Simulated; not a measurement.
# Be3N: one candidate of a structure search, part 2 of 3

Aim: relax a trial structure of Be3N and see where it ends.

DFT PBE, scalar-relativistic, plane waves, PAW.

### Step 4. Coarse relaxation

File input.yaml:

```yaml
crystal:
  lattice:
    - [3.32323067, 0.0, 0.0]
    - [0.0, 5.58873372, 0.0]
    - [0.0, 0.0, 6.7764273]
  atoms:
    - { symbol: Be, position: [0.5, 0.0, 0.25585448] }
    - { symbol: Be, position: [0.0, 0.0, 0.0] }
    - { symbol: Be, position: [0.0, 0.0, 0.5] }
    - { symbol: Be, position: [0.0, 0.75, 0.12792724] }
    - { symbol: Be, position: [0.0, 0.25, 0.12792724] }
    - { symbol: Be, position: [0.5, 0.0, 0.74414552] }
    - { symbol: Be, position: [0.0, 0.75, 0.87207276] }
    - { symbol: Be, position: [0.0, 0.25, 0.87207276] }
    - { symbol: Be, position: [0.5, 0.5, 0.0] }
    - { symbol: "N", position: [0.0, 0.0, 0.25585448] }
    - { symbol: "N", position: [0.0, 0.0, 0.74414552] }
    - { symbol: "N", position: [0.0, 0.5, 0.0] }
basis:
  ecutwfc: 420
kpoints:
  mp_grid: { grid: [6, 4, 4] }
hamiltonian:
  xc: pbe
scf:
  occupations: { method: gaussian, width: 0.1 }
  lower_state_search: "off"
output:
  forces: true
  stress: true
  eigenvalues: true
relax:
  adjacent_minimum: "off"
  f_tol: 0.04
  max_steps: 70
  cell: { stress_tol: 0.4 }
```

Started as:

```sh
$ dft run input.yaml --threads 1 --pin off --max-ram 2560MiB --backend cpu --events-out ev --progress --plain --runs-dir out
```

What it wrote:

```text
Warning: RAYON_NUM_THREADS=1 ignored (pool sized by the plan → 1); use --threads N
Engine: dft, aarch64-unknown-linux-gnu
Pseudopotentials: kind: paw
Pseudopotential: Be, paw, valence charge 2, recommended cutoff 420 eV (normal), Be.paw
Pseudopotential: N, paw, valence charge 5, recommended cutoff 420 eV (normal), N.paw
Functional definition: PBE
  parameter kappa = 0.804
  parameter beta = 0.06672455060314922
  exchange = pbe_x(kappa = kappa, mu = beta*pi^2/3)
  correlation = pbe_c(beta = beta)
Crystal: 12 atoms, lattice volume = 125.856 Å³
Basis set: ecut = 420 eV, 2479 PW (Γ), exchange–correlation on 48×80×96 points (8 copies of the dense FFT grid, shifted against one another)
Bands: 29, of which v1, the nominal top of the filled ones, is band 17 counted from 1 (16 counted from 0)
Symmetry: 8 space group operations
Space group: Pmmm (ITA 47), of the structure as read, at distance tolerance 5.0e-5 Å
k-points: 36 of 96
Non-local potential: Be, projectors of the file, l = 0: 2, l = 1: 2, l = 2: 1
Non-local potential: N, projectors of the file, l = 0: 2, l = 1: 2, l = 2: 1
PAW form: soft (Blöchl's): semilocal exchange-correlation on the pseudo side does not see the compensation charge
PAW one-centre angular grid: Be, 110 points (default); XC on 64 Gauss nodes
PAW one-centre angular grid: N, 110 points (default); XC on 64 Gauss nodes
Initial density: superposition of atomic densities (neutral atoms: chi_scale 0, normalization atom), corrected by the library's trained network
Initial wavefunctions: pseudopotential atomic-orbital guess
Functional: x = pbe(κ = 0.804, μ = 0.2195149727645171), c = pbe(β = 0.06672455060314922)
SCF iter   1: F=—  HF=-1980.337487 eV  |F-HF|=—  |Δ(HF+E_count)|=         —  Δρ=1.33e-2  dr2=2.94e-1  ethr=1.77e-3  ⟨swp⟩=8.2  Hψ=6749  notcnv=0  defer=34
preconditioner: auto → LDOS  [metal: Δε(μ)=0.051 eV  Ē_g=11.944 eV  σ=0.100 eV  W_gap=0.27  n_scr=20 (ndim 8)  ℏωp=19.0 eV  f_vac=0.048  D(μ)=1.66/eV (n_scr^D=8)  β→1.0]
SCF iter   2: F=—  HF=-1980.375697 eV  |F-HF|=—  |Δ(HF+E_count)|=   3.82e-2  Δρ=1.00e-2  dr2=4.85e-1  ethr=8.92e-4  ⟨swp⟩=2.3  Hψ=2034  notcnv=0  defer=236
SCF iter   3: F=—  HF=-1980.285613 eV  |F-HF|=—  |Δ(HF+E_count)|=   9.01e-2  Δρ=1.63e-3  dr2=3.91e-3  ethr=8.92e-4  ⟨swp⟩=2.1  Hψ=1439  notcnv=0  defer=236
SCF iter   4: F=—  HF=-1980.287003 eV  |F-HF|=—  |Δ(HF+E_count)|=   1.39e-3  Δρ=3.80e-4  dr2=2.26e-4  ethr=1.18e-5  ⟨swp⟩=2.4  Hψ=1816  notcnv=0  defer=228
SCF iter   5: F=—  HF=-1980.287223 eV  |F-HF|=—  |Δ(HF+E_count)|=   2.20e-4  Δρ=8.37e-5  dr2=1.15e-5  ethr=6.84e-7  ⟨swp⟩=2.2  Hψ=1323  notcnv=0  defer=228
SCF iter   6: F=—  HF=-1980.287592 eV  |F-HF|=—  |Δ(HF+E_count)|=   3.69e-4  Δρ=1.99e-5  dr2=5.91e-7  ethr=3.49e-8  ⟨swp⟩=2.2  Hψ=1323  notcnv=0  defer=228
SCF iter   7: F=-1980.287593 eV  HF=-1980.287593 eV  |F-HF|=1.36e-8  |Δ(HF+E_count)|=   1.28e-7  Δρ=5.67e-6  dr2=5.25e-8  ethr=3.03e-10  ⟨swp⟩=12.2  Hψ=6335  notcnv=0
SCF 1 converged in 7 iterations: F = -1980.287593 eV  dr2 = 5.25e-8
relax step   1: F+E_penalty+E_count = -1980.28759261 eV  Δ(F+E_penalty+E_count) = +0.000e0 eV  max|allowed force component| = 4.060e0 eV/Å  Δτ_max = 0.0000 Å  P = +19.012 GPa  Ω = 125.856 Å³  (7 SCF iters, dr2 threshold 1.00e-7 eV, accepted)
Crystal: 12 atoms, lattice volume = 129.709 Å³
Basis set: ecut = 420 eV, 2535 PW (Γ), exchange–correlation on 48×80×96 points (8 copies of the dense FFT grid, shifted against one another)
Initial density: handed on by an earlier stage of this run
Initial wavefunctions: those handed on with the density
SCF iter   1: F=—  HF=-1982.339095 eV  |F-HF|=—  |Δ(HF+E_count)|=         —  Δρ=1.71e-2  dr2=1.24e0  ethr=3.10e-3  ⟨swp⟩=6.2  Hψ=4537  notcnv=0  defer=4
preconditioner: auto → LDOS  [metal: Δε(μ)=0.035 eV  Ē_g=11.641 eV  σ=0.100 eV  W_gap=0.20  n_scr=20 (ndim 8)  ℏωp=18.7 eV  f_vac=0.049  D(μ)=2.27/eV (n_scr^D=8)  β→1.0]
SCF iter   2: F=—  HF=-1982.081005 eV  |F-HF|=—  |Δ(HF+E_count)|=   2.58e-1  Δρ=9.28e-3  dr2=2.34e-1  ethr=3.10e-3  ⟨swp⟩=2.2  Hψ=1928  notcnv=0  defer=234
SCF iter   3: F=—  HF=-1982.071873 eV  |F-HF|=—  |Δ(HF+E_count)|=   9.13e-3  Δρ=2.17e-3  dr2=5.69e-3  ethr=7.10e-4  ⟨swp⟩=2.0  Hψ=1417  notcnv=0  defer=234
SCF iter   4: F=—  HF=-1982.071590 eV  |F-HF|=—  |Δ(HF+E_count)|=   2.83e-4  Δρ=5.48e-4  dr2=3.62e-4  ethr=1.72e-5  ⟨swp⟩=2.1  Hψ=1498  notcnv=0  defer=234
SCF iter   5: F=—  HF=-1982.071896 eV  |F-HF|=—  |Δ(HF+E_count)|=   3.06e-4  Δρ=1.28e-4  dr2=4.51e-5  ethr=1.10e-6  ⟨swp⟩=2.1  Hψ=1422  notcnv=0  defer=234
SCF iter   6: F=—  HF=-1982.071901 eV  |F-HF|=—  |Δ(HF+E_count)|=   4.79e-6  Δρ=2.95e-5  dr2=3.87e-6  ethr=1.37e-7  ⟨swp⟩=2.8  Hψ=1259  notcnv=0  defer=234
SCF iter   7: F=-1982.071901 eV  HF=-1982.071901 eV  |F-HF|=1.03e-9  |Δ(HF+E_count)|=   2.62e-7  Δρ=5.66e-6  dr2=9.35e-8  ethr=3.64e-9  ⟨swp⟩=11.0  Hψ=5848  notcnv=0
SCF 2 converged in 7 iterations: F = -1982.071901 eV  dr2 = 9.35e-8
relax step   2: F+E_penalty+E_count = -1982.07190097 eV  Δ(F+E_penalty+E_count) = -1.784e0 eV  max|allowed force component| = 2.415e0 eV/Å  Δτ_max = 0.0674 Å  P = +10.904 GPa  Ω = 129.709 Å³  energy of the carried Pulay correction = -5.514e-3 eV  (7 SCF iters, dr2 threshold 1.20e-6 eV, accepted)
Crystal: 12 atoms, lattice volume = 134.751 Å³
Basis set: ecut = 420 eV, 2623 PW (Γ), exchange–correlation on 48×80×96 points (8 copies of the dense FFT grid, shifted against one another)
SCF iter   1: F=—  HF=-1983.893942 eV  |F-HF|=—  |Δ(HF+E_count)|=         —  Δρ=2.26e-2  dr2=2.51e0  ethr=3.10e-3  ⟨swp⟩=6.4  Hψ=4890  notcnv=0  defer=8
preconditioner: auto → LDOS  [metal: Δε(μ)=0.026 eV  Ē_g=11.308 eV  σ=0.100 eV  W_gap=0.14  n_scr=22 (ndim 8)  ℏωp=18.4 eV  f_vac=0.037  D(μ)=2.41/eV (n_scr^D=8)  β→1.0]
SCF iter   2: F=—  HF=-1983.409227 eV  |F-HF|=—  |Δ(HF+E_count)|=   4.85e-1  Δρ=1.14e-2  dr2=4.76e-1  ethr=3.10e-3  ⟨swp⟩=2.2  Hψ=2004  notcnv=0  defer=224
SCF iter   3: F=—  HF=-1983.352783 eV  |F-HF|=—  |Δ(HF+E_count)|=   5.64e-2  Δρ=2.12e-3  dr2=7.45e-3  ethr=1.44e-3  ⟨swp⟩=2.1  Hψ=1601  notcnv=0  defer=225
SCF iter   4: F=—  HF=-1983.353208 eV  |F-HF|=—  |Δ(HF+E_count)|=   4.25e-4  Δρ=4.96e-4  dr2=3.96e-4  ethr=2.26e-5  ⟨swp⟩=2.1  Hψ=1592  notcnv=0  defer=220
SCF iter   5: F=—  HF=-1983.353834 eV  |F-HF|=—  |Δ(HF+E_count)|=   6.27e-4  Δρ=6.59e-5  dr2=8.23e-6  ethr=1.20e-6  ⟨swp⟩=2.2  Hψ=1315  notcnv=0  defer=220
SCF iter   6: F=-1983.353838 eV  HF=-1983.353838 eV  |F-HF|=4.02e-8  |Δ(HF+E_count)|=   3.93e-6  Δρ=1.82e-5  dr2=4.65e-7  ethr=3.64e-9  ⟨swp⟩=12.1  Hψ=6257  notcnv=0
SCF 3 converged in 6 iterations: F = -1983.353838 eV  dr2 = 4.65e-7
relax step   3: F+E_penalty+E_count = -1983.35383827 eV  Δ(F+E_penalty+E_count) = -1.282e0 eV  max|allowed force component| = 8.634e-1 eV/Å  Δτ_max = 0.1009 Å  P = +2.488 GPa  Ω = 134.751 Å³  energy of the carried Pulay correction = -1.249e-2 eV  (6 SCF iters, dr2 threshold 1.20e-6 eV, accepted)
[... from here on, the SCF cycles and remarks between the steps are left out ...]
relax step   4: F+E_penalty+E_count = -1983.79198279 eV  Δ(F+E_penalty+E_count) = -4.381e-1 eV  max|allowed force component| = 7.850e-1 eV/Å  Δτ_max = 0.2000 Å  P = +0.987 GPa  Ω = 133.491 Å³  energy of the carried Pulay correction = -1.077e-2 eV  (6 SCF iters, dr2 threshold 1.20e-6 eV, accepted)
relax step   5: F+E_penalty+E_count = -1983.98442010 eV  Δ(F+E_penalty+E_count) = -1.924e-1 eV  max|allowed force component| = 4.444e-1 eV/Å  Δτ_max = 0.1592 Å  P = -1.267 GPa  Ω = 134.188 Å³  energy of the carried Pulay correction = -1.172e-2 eV  (6 SCF iters, dr2 threshold 1.20e-6 eV, accepted)
relax step   6: F+E_penalty+E_count = -1984.02180862 eV  Δ(F+E_penalty+E_count) = -3.739e-2 eV  max|allowed force component| = 1.188e0 eV/Å  Δτ_max = 0.1244 Å  P = -0.783 GPa  Ω = 130.396 Å³  energy of the carried Pulay correction = -6.482e-3 eV  (9 SCF iters, dr2 threshold 1.20e-6 eV, accepted)
relax step   7: F+E_penalty+E_count = -1984.23648461 eV  Δ(F+E_penalty+E_count) = -2.147e-1 eV  max|allowed force component| = 5.449e-1 eV/Å  Δτ_max = 0.0636 Å  P = +0.563 GPa  Ω = 127.224 Å³  energy of the carried Pulay correction = -1.977e-3 eV  (7 SCF iters, dr2 threshold 1.20e-6 eV, accepted)
relax step   8: F+E_penalty+E_count = -1984.56301356 eV  Δ(F+E_penalty+E_count) = -3.265e-1 eV  max|allowed force component| = 6.531e-1 eV/Å  Δτ_max = 0.1402 Å  P = +2.433 GPa  Ω = 120.867 Å³  energy of the carried Pulay correction = +7.397e-3 eV  (8 SCF iters, dr2 threshold 1.20e-6 eV, accepted)
relax step   9: F+E_penalty+E_count = -1984.84250442 eV  Δ(F+E_penalty+E_count) = -2.795e-1 eV  max|allowed force component| = 4.429e-1 eV/Å  Δτ_max = 0.1948 Å  P = +0.506 GPa  Ω = 118.385 Å³  energy of the carried Pulay correction = +1.119e-2 eV  (9 SCF iters, dr2 threshold 1.20e-6 eV, accepted)
relax step  10: F+E_penalty+E_count = -1984.82054486 eV  Δ(F+E_penalty+E_count) = +2.196e-2 eV  max|allowed force component| = 1.017e0 eV/Å  Δτ_max = 0.1038 Å  P = -3.466 GPa  Ω = 121.600 Å³  energy of the carried Pulay correction = +6.291e-3 eV  (7 SCF iters, dr2 threshold 1.20e-6 eV, rejected (line search))
relax step  11: F+E_penalty+E_count = -1984.95271679 eV  Δ(F+E_penalty+E_count) = -1.102e-1 eV  max|allowed force component| = 8.283e-2 eV/Å  Δτ_max = 0.0768 Å  P = +0.456 GPa  Ω = 117.420 Å³  energy of the carried Pulay correction = +1.269e-2 eV  (9 SCF iters, accepted)
relax step  12: F+E_penalty+E_count = -1984.95802595 eV  Δ(F+E_penalty+E_count) = -5.309e-3 eV  max|allowed force component| = 4.370e-2 eV/Å  Δτ_max = 0.0353 Å  P = -0.089 GPa  Ω = 117.529 Å³  energy of the carried Pulay correction = +1.252e-2 eV  (7 SCF iters, dr2 threshold 1.20e-6 eV, accepted)
relax step  13: F+E_penalty+E_count = -1984.95848644 eV  Δ(F+E_penalty+E_count) = -4.605e-4 eV  max|allowed force component| = 8.751e-3 eV/Å  Δτ_max = 0.0057 Å  P = +0.010 GPa  Ω = 117.467 Å³  energy of the carried Pulay correction = +1.261e-2 eV  (6 SCF iters, dr2 threshold 1.19e-7 eV, accepted)
Basis set: ecut = 420 eV, 2321 PW (Γ), exchange–correlation on 48×72×96 points (8 copies of the dense FFT grid, shifted against one another)
Initial wavefunctions: pseudopotential atomic-orbital guess (no wavefunctions were taken with the density)
iter 1 solved again at ethr=1.37e-7 eV; its pass at ethr=3.10e-3 eV (dr2=4.53e-5 eV) is discarded
SCF iter   1: F=—  HF=-1984.950239 eV  |F-HF|=—  |Δ(HF+E_count)|=         —  Δρ=2.27e-4  dr2=8.49e-6  ethr=1.37e-7  ⟨swp⟩=3.0  Hψ=9369  notcnv=0
preconditioner: auto → Kerker (q_TF=auto, 2.208 Å⁻¹)  [metal: Δε(μ)=0.018 eV  Ē_g=11.833 eV  σ=0.100 eV  W_gap=0.10  n_scr=20 (ndim 8)  ℏωp=19.7 eV  f_vac=0.000  D(μ)=2.75/eV (n_scr^D=12)]
SCF iter   2: F=—  HF=-1984.950190 eV  |F-HF|=—  |Δ(HF+E_count)|=   4.88e-5  Δρ=1.15e-4  dr2=1.91e-6  ethr=2.57e-8  ⟨swp⟩=2.1  Hψ=1561  notcnv=0
SCF iter   3: F=—  HF=-1984.950198 eV  |F-HF|=—  |Δ(HF+E_count)|=   7.90e-6  Δρ=2.95e-5  dr2=1.36e-7  ethr=5.78e-9  ⟨swp⟩=2.8  Hψ=1766  notcnv=0
SCF iter   4: F=—  HF=-1984.950199 eV  |F-HF|=—  |Δ(HF+E_count)|=   4.85e-7  Δρ=2.46e-6  dr2=8.43e-9  ethr=4.12e-10  ⟨swp⟩=2.0  Hψ=1620  notcnv=0
SCF iter   5: F=-1984.950199 eV  HF=-1984.950199 eV  |F-HF|=8.00e-11  |Δ(HF+E_count)|=  9.36e-10  Δρ=1.09e-6  dr2=3.08e-9  ethr=2.33e-11  ⟨swp⟩=6.3  Hψ=3719  notcnv=0
SCF 14 converged in 5 iterations: F = -1984.950199 eV  dr2 = 3.08e-9
relax step  14: F+E_penalty+E_count = -1984.95019852 eV  Δ(F+E_penalty+E_count) = +8.288e-3 eV  max|allowed force component| = 8.759e-3 eV/Å  Δτ_max = 0.0000 Å  P = -0.122 GPa  Ω = 117.467 Å³  stress off target by 2.01e-1 GPa  SCF on the basis re-selected at this cell (its energy is not comparable with the rows above)  (5 SCF iters)
basis re-selected at this cell: Δ(F+E_penalty+E_count) = +8.288e-3 eV, ΔP = -0.132 GPa vs the last step (what re-selecting the basis moved, of the pressure what is left beyond the Pulay correction that the steps carried, after the strain that the cell walked since its last selection, with what the two solves' SCF thresholds leave and, on support functions, any second-order correction that the steps lacked; it is no measure of the basis error at this ecutwfc). The dense FFT grid was sized anew with the basis: this SCF ran on 24×36×48 points, the steps before it on 24×40×48, so part of this shift can come from that change (see relax.cell in the input reference). This SCF's stress stands 2.01e-1 GPa from its target on what of the cell is left free (relax.cell.stress_tol is 4.00e-1 GPa) and its largest allowed force component is 8.76e-3 eV/Å (relax.f_tol is 4.00e-2 eV/Å): within both
SCF converged after 5 iterations
Free energy (F): -1984.950199 eV
Harris-Foulkes:  -1984.950199 eV  (|F-HF|=8.00e-11)
Internal energy: -1984.936435 eV  (E = F + TS)
E sigma→0 (E₀):  -1984.943317 eV
Entropy (-TS):   -0.013764 eV (-1.147 meV/atom)
Fermi energy:    6.560141 eV
--- Per-component energies (eV) ---
  E_band       = -47.418863
  E_kinetic    = 578.527814
  E_local      = -1147.548511  (includes V_loc(G=0)·N_el)
  E_nonlocal   = 177.714935
  E_hartree    = 412.421364
  E_xc         = -353.552264
  E_vxc        = -410.338725  (∫ρ·V_xc dr)
  E_paw        = -918.210559  (= ΣΔE_a)
  E_vpaw       = -70.616359  (= ΣTr[D̂ρ^β])
  E_aug_tail   = 0.000286  (compensation charges beyond the density's cutoff)
  E_ewald      = -734.289500
  E_smearing   = -0.013764  (= −TS)
  E_closure    = -0.000000  (closes the sum)
  Σ components = -1984.950199   (vs F -1984.950199, Δ=0.00e0)
--- Forces (eV/Å), atoms counted from 1 ---
  atom   1  Be    -0.00000000     0.00000000    -0.00875939
  atom   2  Be     0.00000000     0.00000000     0.00000000
  atom   3  Be     0.00000000     0.00000000     0.00000000
  atom   4  Be     0.00000000     0.00463850     0.00237480
  atom   5  Be    -0.00000000    -0.00463850     0.00237480
  atom   6  Be     0.00000000    -0.00000000     0.00875939
  atom   7  Be     0.00000000     0.00463850    -0.00237480
  atom   8  Be    -0.00000000    -0.00463850    -0.00237480
  atom   9  Be    -0.00000000    -0.00000000     0.00000000
  atom  10  N      0.00000000     0.00000000    -0.00577149
  atom  11  N     -0.00000000    -0.00000000     0.00577149
  atom  12  N     -0.00000000     0.00000000     0.00000000
  max |Σ_I F_I| component: 5.20e-18 eV/Å
--- Stress (GPa, compression-positive) ---
       -0.083039       0.000000       0.000000
        0.000000      -0.200876      -0.000000
        0.000000      -0.000000      -0.082953
  P = ⅓ Tr σ = -0.1223 GPa (-1.223 kbar)
--- Band table (eV; the first three rows and the last of 36) ---
  k-point 0: bands = ["-11.9505", "-11.7809", "-10.5206", "-2.9095", "-2.7206", "-1.9219", "-1.4944", "-1.2303", "-0.7781", "-0.0159", "0.0469", "0.3594", "2.2976", "4.8572", "5.4827", "5.9916", "6.8651", "8.9414", "9.4956", "9.5357", "9.8226", "10.4488", "10.6498", "11.4364", "11.4699", "11.8215", "12.2268", "12.2451", "12.6933"]
  k-point 1: bands = ["-11.9344", "-11.7999", "-10.5176", "-2.8289", "-2.6227", "-1.9188", "-1.7071", "-1.4534", "-0.7051", "-0.1860", "0.1263", "0.5465", "2.7116", "4.7294", "5.5302", "5.5660", "7.0960", "9.1823", "9.2488", "9.3533", "9.5708", "10.1658", "10.8938", "11.3292", "11.4935", "11.9212", "12.2221", "12.2915", "12.6826"]
  k-point 2: bands = ["-11.9120", "-11.8252", "-10.5147", "-2.7201", "-2.4935", "-1.9261", "-1.8192", "-1.7927", "-0.5794", "-0.3591", "0.1559", "0.7132", "3.6836", "3.7020", "5.5858", "5.7715", "6.9510", "8.8196", "9.1722", "9.6194", "9.6861", "9.9345", "11.0882", "11.2583", "11.5037", "11.7062", "12.0701", "12.3708", "12.6305"]
  k-point 35: bands = ["-11.6073", "-11.5791", "-10.5828", "-2.1889", "-2.0356", "-1.8618", "-1.6663", "-1.3387", "-1.3028", "-1.1426", "-0.3641", "1.5155", "2.9061", "2.9270", "5.2326", "5.4438", "5.7130", "6.2981", "8.4677", "8.5889", "8.6369", "8.8199", "9.7377", "10.9765", "11.9790", "12.5733", "12.6539", "12.9617", "13.3171"]
--- Relaxed structure (13 steps of the walk, 12 accepted, 1 SCFs on fresh bases) ---
  F+E_penalty+E_count = -1984.95019852 eV   max|allowed force component| = 8.759e-3 eV/Å   (the final SCF, on the basis selected at the relaxed cell)
  cell:  # Å, volume = 117.4674 Å³
    - [3.2446289292161197, 0.0, 0.0]
    - [0.0, 5.355342780960845, 0.0]
    - [0.0, 0.0, 6.76028737130316]
  atoms:
    - { symbol: Be, position: [0.5, -7.242585375158204e-19, 0.3269076249411266] }
    - { symbol: Be, position: [-3.169334430633338e-36, -7.242585375158204e-19, -1.194637802906127e-18] }
    - { symbol: Be, position: [-4.074858553671435e-36, -7.242585375158204e-19, 0.5000000000000001] }
    - { symbol: Be, position: [2.580743750658575e-35, 0.6881815586297765, 0.23677157882944885] }
    - { symbol: Be, position: [4.074858553671435e-36, 0.3118184413702235, 0.23677157882944885] }
    - { symbol: Be, position: [0.5, -7.242585375158204e-19, 0.6730923750588735] }
    - { symbol: Be, position: [1.4941148030128592e-35, 0.6881815586297765, 0.7632284211705513] }
    - { symbol: Be, position: [-1.041352741493811e-35, 0.3118184413702235, 0.7632284211705513] }
    - { symbol: Be, position: [0.5, 0.5000000000000001, -1.194637802906127e-18] }
    - { symbol: N, position: [-3.169334430633338e-36, -7.242585375158204e-19, 0.23614313837855744] }
    - { symbol: N, position: [-3.169334430633338e-36, -7.242585375158204e-19, 0.7638568616214424] }
    - { symbol: N, position: [-4.074858553671435e-36, 0.5000000000000001, -1.194637802906127e-18] }
```

Wall time 2.2 min (1 thread of Arm Neoverse V1, shared host); peak memory 0.41 GiB.

Relaxation path:

```
step  energy from step 1 (eV/cell)  largest force component (eV/Å)  pressure (GPa)  volume (Å³)
   1                        0.0000                          4.0599           19.01       125.86
   2                       -1.7843                          2.4150           10.90       129.71
   3                       -3.0662                          0.8634            2.49       134.75
   4                       -3.5044                          0.7850            0.99       133.49
   5                       -3.6968                          0.4444           -1.27       134.19
   6                       -3.7342                          1.1877           -0.78       130.40
   7                       -3.9489                          0.5449            0.56       127.22
   8                       -4.2754                          0.6531            2.43       120.87
   9                       -4.5549                          0.4429            0.51       118.38
  10                       -4.5330                          1.0174           -3.47       121.60
  11                       -4.6651                          0.0828            0.46       117.42
  12                       -4.6704                          0.0437           -0.09       117.53
  13                       -4.6709                          0.0088            0.01       117.47
  14                       -4.6626                          0.0088           -0.12       117.47
```

Step 1 is the start. Step 14 repeats the geometry before it on a plane-wave basis chosen anew for that cell, so its energy need not be comparable with the rows above. Step 10 was tried and not accepted.

|  | before | after | change |
| --- | --- | --- | --- |
| a (Å) | 3.323 | 3.245 | -2.4 % |
| b (Å) | 5.589 | 5.355 | -4.2 % |
| c (Å) | 6.776 | 6.760 | -0.2 % |
| volume (Å³/atom) | 10.49 | 9.79 | -6.7 % |
| shortest distance (Å) | 1.644 | 1.596 | -2.9 % |
| space group (0.01 Å) | Pmmm | Pmmm | same |

The run keeps the 8 symmetry operations of the start, so it could not have lowered the symmetry.

(Part 2 of 3 ends here.)
